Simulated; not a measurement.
## CH7BO2Si, SMILES CO[SiH2]BO: vertical energies of changing the electron count, step by step

Program: the DFT code, driven from Python.

Typed at the interpreter:
```pycon
>>> import dft
>>> def total_energy(molecule, charge=0, unpaired=0):
...     calc = molecule.calculation().basis(gaussian="def2-SVPD").functional("cam_b3lyp").accuracy("high")
...     if charge:
...         calc = calc.charge(charge)
...     if unpaired:
...         calc = calc.spin("collinear", total=unpaired)
...     return calc.run().report["free_energy_ev"]
...
>>> GEOMETRY = """
... C    -1.18610   -0.06550    1.37870
... O    -0.25740    0.91470    0.99980
... Si    1.05030    0.07950    0.27360
... B     0.77710   -0.29160   -1.58200
... O     0.41550    0.78320   -2.51960
... H    -2.09330    0.54110    1.80780
... H    -0.82890   -0.72030    2.14750
... H    -1.58070   -0.56000    0.47580
... H     2.28280    0.94700    0.40370
... H     1.35690   -1.17730    1.02770
... H     0.69070   -1.41860   -1.94240
... H    -0.54990    0.91260   -2.43650
... """
>>> molecule = dft.Crystal.molecule()
>>> for line in GEOMETRY.strip().splitlines():
...     symbol, *xyz = line.split()
...     molecule = molecule.atom(symbol, [float(v) for v in xyz])
...
>>> # delta-SCF style differences, no relaxation
>>> parent = total_energy(molecule, 0, 0)
>>> cation = total_energy(molecule, 1, 1)
>>> print(f"E(N)   = {parent:.5f} eV")
E(N)   = -13790.21877 eV
>>> print(f"E(N-1) = {cation:.5f} eV  (1 unpaired)")
E(N-1) = -13780.48842 eV  (1 unpaired)
>>> print(f"vertical ionisation energy {cation - parent:.3f} eV")
vertical ionisation energy 9.730 eV
```

At this unrelaxed geometry removing an electron costs 9.73 eV.

Reading the output:
- These settings explore the input space; basis and method may be short of convergence.
- The geometry is a force-field or estimated start, not a minimum of this method, and the basis set is short of its limit. All parts are taken at fixed geometry, without zero-point energy. At an unrelaxed start these energies can be a whole eV from those at the minimum, and a small affinity can change sign.
- Wall time of the script: 93 s on 1 thread of Arm Neoverse V2, on a shared host, peak memory 1.3 GiB.
